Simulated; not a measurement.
# Al5Ni2Pt3: one candidate of a structure search, part 4 of 4

The task: take a trial cell of Al5Ni2Pt3 to zero force and stress.

DFT PBE, scalar-relativistic, plane waves, PAW. The steps go on from the part before.

**5. Changed: dispersion d3bjatm, occupations.method methfessel_paxton, occupations.width 0.15**

input.yaml

```yaml
crystal:
  lattice:
    - [2.9771374, 0.0, 0.0]
    - [0.0, 2.9771374, 0.0]
    - [0.0, 0.0, 15.4765139327]
  atoms:
    - { symbol: Al, position: [0.0, 0.0, 0.6807196507] }
    - { symbol: Al, position: [0.0, 0.0, 0.8929453326] }
    - { symbol: Al, position: [0.0, 0.0, 0.1070546674] }
    - { symbol: Al, position: [0.0, 0.0, 0.3192803493] }
    - { symbol: Al, position: [0.0, 0.0, 0.5] }
    - { symbol: Ni, position: [0.5, 0.5, 0.409156842] }
    - { symbol: Ni, position: [0.5, 0.5, 0.590843158] }
    - { symbol: Pt, position: [0.5, 0.5, 0.7862249643] }
    - { symbol: Pt, position: [0.5, 0.5, 0.0] }
    - { symbol: Pt, position: [0.5, 0.5, 0.2137750357] }
basis:
  ecutwfc: 420
kpoints:
  mp_grid: { grid: [12, 12, 4] }
hamiltonian:
  xc: pbe
  dispersion: d3bjatm
scf:
  occupations: { method: methfessel_paxton, width: 0.15 }
output:
  forces: true
  eigenvalues: true
  stress: true
```

The run is started by

```console
$ dft run input.yaml --threads 4 --pin off --max-ram 8192MiB --backend cpu --events-out ev --progress --plain --runs-dir out
```

What it wrote (excerpt; [...] marks lines left out):

```text
Warning: RAYON_NUM_THREADS=4 ignored (pool sized by the plan → 4); use --threads N
[...]
Pseudopotentials: kind: paw
Pseudopotential: Al, paw, valence charge 3, recommended cutoff 420 eV (normal), Al.paw
Pseudopotential: Ni, paw, valence charge 18, recommended cutoff 420 eV (normal), Ni.paw
Pseudopotential: Pt, paw, valence charge 18, recommended cutoff 420 eV (normal), Pt.paw
Functional definition: PBE
[...]
Crystal: 10 atoms, lattice volume = 137.174 Å³
[...]
  atom   5  Al    -0.00000000     0.00000000     0.00000000
  atom   6  Ni     0.00000000     0.00000000    -0.00497275
  atom   7  Ni     0.00000000     0.00000000     0.00497275
  atom   8  Pt    -0.00000000     0.00000000     0.00740117
[...]
--- Stress (GPa, compression-positive) ---
       -4.960627       0.000000       0.000000
        0.000000      -4.960627       0.000000
        0.000000       0.000000      -4.973658
  P = ⅓ Tr σ = -4.9650 GPa (-49.650 kbar)
--- Band table (eV; the first three rows and the last of 84) ---
[...]
```

It took 6.7 s on 4 threads of Intel Xeon 6975P-C (Granite Rapids), shared host; peak memory 0.88 GiB.

| run | ending | energy change | pressure (GPa) | gap (eV) | force (eV/Å) | cycles | time |
| --- | --- | --- | --- | --- | --- | --- | --- |
| step 4 | converged | 0 | 0.0 | 0.00 | 0.01 | - | 41 s |
| variant | converged | -459.8 meV/atom (σ→0) (offset of the dispersion model) | -5.0 | 0.00 | 0.01 | 9 | 6.7 s |

Changing the dispersion term and smearing moves the energy by -459.8 meV/atom (σ→0 values), and the pressure goes from 0.0 to -5.0 GPa.

**6. Outcome**

The summary covers parts 1 to 4. Changes of volume or cell count from the first structure of part 1.

| quantity | value |
| --- | --- |
| symmetry at the end (tolerance 0.05 Å) | space group P4/mmm (No. 123) |
| conventional cell | a = 2.977 Å, b = 2.977 Å, c = 15.477 Å, α = 90.00°, β = 90.00°, γ = 90.00° |
| volume | 13.72 Å³/atom |
| energy over the elements | -0.80 eV/atom |
| gap on the mesh | none (metal) |

What this shows: The space group P4/mmm (No. 123) is kept, and the volume per atom shrinks by 6.4 % from the first guess. A negative formation energy is needed for stability but isn't enough; other structures and compounds were not set against it here. No finished test with a distortion of lower symmetry is shown, so the end may be a saddle point. Spin-orbit coupling is left out for Pt. A spin-polarised run here lost its starting moments, which speaks against magnetism, though one start doesn't rule it out. Other magnetic orders were not searched.
